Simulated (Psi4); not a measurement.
# B2PLYP/6-31G(d) (density fitting for correlation, spherical functions) run of CHClFNSi (SMILES FC1=N[SiH]1Cl)

What is the vertical ionisation energy of CHClFNSi at B2PLYP/6-31G* (density fitting for correlation, spherical functions)? 

The results are computed with Psi4 1.11.

1 further run of the same task is left out (it didn't finish).

### 1 The system as given

CHClFNSi has 6 atoms, charge 0, and is taken as a singlet. SMILES: `FC1=N[SiH]1Cl`. The coordinates come from a PBE0-D4/def2-TZVP relaxation.

Bond lengths: F1–C2 1.310 Å, C2–N3 1.270 Å, C2–Si4 1.756 Å, N3–Si4 1.774 Å, Si4–Cl5 2.023 Å, Si4–H6 1.469 Å. Angles: F1–C2–N3 128.1°, F1–C2–Si4 162.2°, N3–C2–Si4 69.7°, C2–N3–Si4 68.1°, C2–Si4–N3 42.2°, C2–Si4–Cl5 123.2°, N3–Si4–Cl5 119.8°, C2–Si4–H6 125.2°, N3–Si4–H6 120.9°, Cl5–Si4–H6 109.4°.

### 2 The energy at B2PLYP/6-31G(d) (density fitting for correlation, spherical functions)

input.inp

```
memory 2200 MB

molecule m {
  0 1
  F      0.158300    -2.281300    -0.638700
  C      0.216600    -1.043700    -0.212100
  N      1.240300    -0.391700     0.161000
  Si    -0.233900     0.593200     0.234800
  Cl    -0.525700     2.070200    -1.116500
  H     -0.813600     0.989400     1.525400
  symmetry c1
}

set globals {
  basis                6-31G*
  reference            rks
  puream               true
  e_convergence        1e-09
  d_convergence        1e-08
  scf_type             pk
  dft_radial_points    99
  dft_spherical_points 590
  num_frozen_docc      13
}

energy('b2plyp')
print_variables()
```

Run with:

```
psi4 -n 1 input.inp input.out
```

input.out:

```text
[...]
  Running in c1 symmetry.
[...]
  Nuclear repulsion =  257.916144657430209
[...]
  Multiplicity = 1
[...]
  Nalpha       = 27
  Nbeta        = 27
[...]
    Number of basis functions: 80
[...]
   @RKS iter   1:  -942.13924660983093   -8.03000e-02   6.78392e-03 DIIS/ADIIS
[...]
   @RKS iter  13:  -942.27740298579226   -1.25056e-12   4.74639e-09 DIIS
[...]
    Orbital Energies [Eh]
    ---------------------
    Doubly Occupied:
       1A   -102.926521     2A    -67.317762     3A    -25.410778
       4A    -14.871298     5A    -10.764732     6A     -9.939727
       7A     -7.578464     8A     -7.573897     9A     -7.573529
      10A     -5.717139    11A     -3.971503    12A     -3.970763
      13A     -3.969191    14A     -1.429706    15A     -1.093909
      16A     -0.974669    17A     -0.716986    18A     -0.653426
      19A     -0.591546    20A     -0.574492    21A     -0.540570
      22A     -0.492287    23A     -0.461403    24A     -0.428487
      25A     -0.406638    26A     -0.396278    27A     -0.323118
[...]
  @RKS Final Energy:  -942.27740298579226
   => Energetics <=
    Nuclear Repulsion Energy =            257.9161446574302090
    One-Electron Energy =               -1814.3224954263807831
    Two-Electron Energy =                 648.6926562523747180
    DFT Exchange-Correlation Energy =     -34.5637084692163086
    Empirical Dispersion Energy =           0.0000000000000000
    VV10 Nonlocal Energy =                  0.0000000000000000
    Total Energy =                       -942.2774029857922642
[...]
 Multipole Moments:
 ------------------------------------------------------------------------------------
     Multipole            Electronic (a.u.)      Nuclear  (a.u.)        Total (a.u.)
 ------------------------------------------------------------------------------------
 L = 1.  Multiply by 2.5417464519 to convert [e a0] to [Debye]
 Dipole X            :         -0.3068819           -0.4624778           -0.7693597
 Dipole Y            :         -1.1075936            1.4357175            0.3281239
 Dipole Z            :         -2.2768001            2.7001277            0.4233276
 Magnitude           :                                                    0.9374358
[...]
```

Wall time 9.3 s (1 thread of Intel Xeon 6975P-C (Granite Rapids), shared host); peak memory 0.91 GiB.

### 3 The doublet cation

job.json

```json
{
  "schema_name": "qcschema_input",
  "schema_version": 1,
  "molecule": {
    "schema_name": "qcschema_molecule",
    "schema_version": 2,
    "symbols": ["F", "C", "N", "Si", "Cl", "H"],
    "geometry": [0.29914365, -4.31103221, -1.20696808, 0.40931468, -1.97230716, -0.40081091, 2.34382731, -0.74020572, 0.30424591, -0.44200694, 1.12098554, 0.44370769, -0.99342902, 3.91211102, -2.10987922, -1.53748117, 1.86969503, 2.88258823],
    "molecular_charge": 1,
    "molecular_multiplicity": 2,
    "fix_symmetry": "c1"
  },
  "driver": "energy",
  "model": {
    "method": "b2plyp",
    "basis": "6-31G*"
  },
  "keywords": {
    "reference": "uks",
    "puream": true,
    "e_convergence": 1e-09,
    "d_convergence": 1e-08,
    "scf_type": "pk",
    "dft_radial_points": 99,
    "dft_spherical_points": 590,
    "num_frozen_docc": 13,
    "maxiter": 100
  }
}
```

Run with:

```
psi4 --qcschema job.json -n 1 --memory 2200MB
```

stdout:

```text
[...]
  Running in c1 symmetry.
[...]
  Nuclear repulsion =  257.916144839213473
[...]
  Multiplicity = 2
[...]
  Nalpha       = 27
  Nbeta        = 26
[...]
    Number of basis functions: 80
[...]
   @UKS iter   1:  -941.82551724721736    2.33429e-01   5.36853e-03 ADIIS/DIIS
[...]
   @UKS iter  21:  -941.92255738993629   -6.48015e-12   8.15164e-09 DIIS
[...]
   @S^2 Observed:                7.616838365E-01
[...]
    Orbital Energies [Eh]
    ---------------------
    Alpha Occupied:
       1A   -103.133061     2A    -67.582721     3A    -25.674599
       4A    -15.208865     5A    -11.062683     6A    -10.144450
       7A     -7.783309     8A     -7.779348     9A     -7.777479
      10A     -5.979682    11A     -4.235841    12A     -4.233126
      13A     -4.229971    14A     -1.686718    15A     -1.410624
      16A     -1.176655    17A     -0.981447    18A     -0.942046
      19A     -0.845520    20A     -0.844119    21A     -0.804747
      22A     -0.732316    23A     -0.723868    24A     -0.666067
      25A     -0.657880    26A     -0.612694    27A     -0.605314
    Alpha Virtual:
[...]
  @UKS Final Energy:  -941.92255738993629
   => Energetics <=
    Nuclear Repulsion Energy =            257.9161448392134730
    One-Electron Energy =               -1800.9502900918289470
    Two-Electron Energy =                 635.4996028180440817
    DFT Exchange-Correlation Energy =     -34.3880149553649375
    Empirical Dispersion Energy =           0.0000000000000000
    VV10 Nonlocal Energy =                  0.0000000000000000
    Total Energy =                       -941.9225573899362871
[...]
 Multipole Moments:
 ------------------------------------------------------------------------------------
     Multipole            Electronic (a.u.)      Nuclear  (a.u.)        Total (a.u.)
 ------------------------------------------------------------------------------------
 L = 1.  Multiply by 2.5417464519 to convert [e a0] to [Debye]
 Dipole X            :          0.2401910           -0.4624778           -0.2222868
 Dipole Y            :         -1.7915829            1.4357175           -0.3558654
 Dipole Z            :         -1.7317188            2.7001277            0.9684089
 Magnitude           :                                                    1.0553991
[...]
```

The result, in JSON:

```text
{
 "driver": "energy",
 "model": {
  "method": "b2plyp",
  "basis": "6-31G*"
 },
 "success": true,
 "return_result": -942.1373550315946,
 "properties": {
  "calcinfo_nbasis": 80,
  "calcinfo_nmo": 80,
  "calcinfo_nalpha": 27,
  "calcinfo_nbeta": 26,
  "calcinfo_natom": 6,
  "nuclear_repulsion_energy": 257.9161448392135,
  "return_energy": -942.1373550315946,
  "scf_one_electron_energy": -1800.950290091829,
  "scf_two_electron_energy": 635.4996028180441,
  "scf_xc_energy": -34.38801495536494,
  "scf_dipole_moment": [-0.222286776079626, -0.35586540636693353, 0.968408860219427],
  "scf_total_energy": -941.9225573899363,
  "scf_iterations": 21
 }
}
```

It took 17 s on 1 thread of Intel Xeon 6975P-C (Granite Rapids), shared host; peak memory 0.91 GiB.

### 4 Results

Level: B2PLYP/6-31G* (density fitting for correlation, spherical functions), 13 core orbitals frozen.

| quantity | value |
| --- | --- |
| singlet CHClFNSi: total energy | -942.49614 Eh |
| singlet CHClFNSi: HOMO energy (SCF part's orbitals) | -8.79 eV |
| singlet CHClFNSi: LUMO energy (SCF part's orbitals) | 0.61 eV |
| singlet CHClFNSi: HOMO–LUMO gap (SCF part's orbitals) | 9.40 eV |
| doublet cation: total energy | -942.13736 Eh |
| doublet cation: HOMO energy (SCF part's orbitals) (highest over α and β) | -16.45 eV |
| doublet cation: LUMO energy (SCF part's orbitals) (lowest over α and β) | -10.52 eV |
| doublet cation: ⟨S²⟩ | 0.762 |
| vertical ionisation energy (to the doublet cation) | 9.763 eV |

In words: Removing an electron at fixed nuclei costs 9.76 eV (225 kcal/mol). −ε(HOMO) before ionisation, 8.79 eV, is 0.97 eV below this ionisation energy.
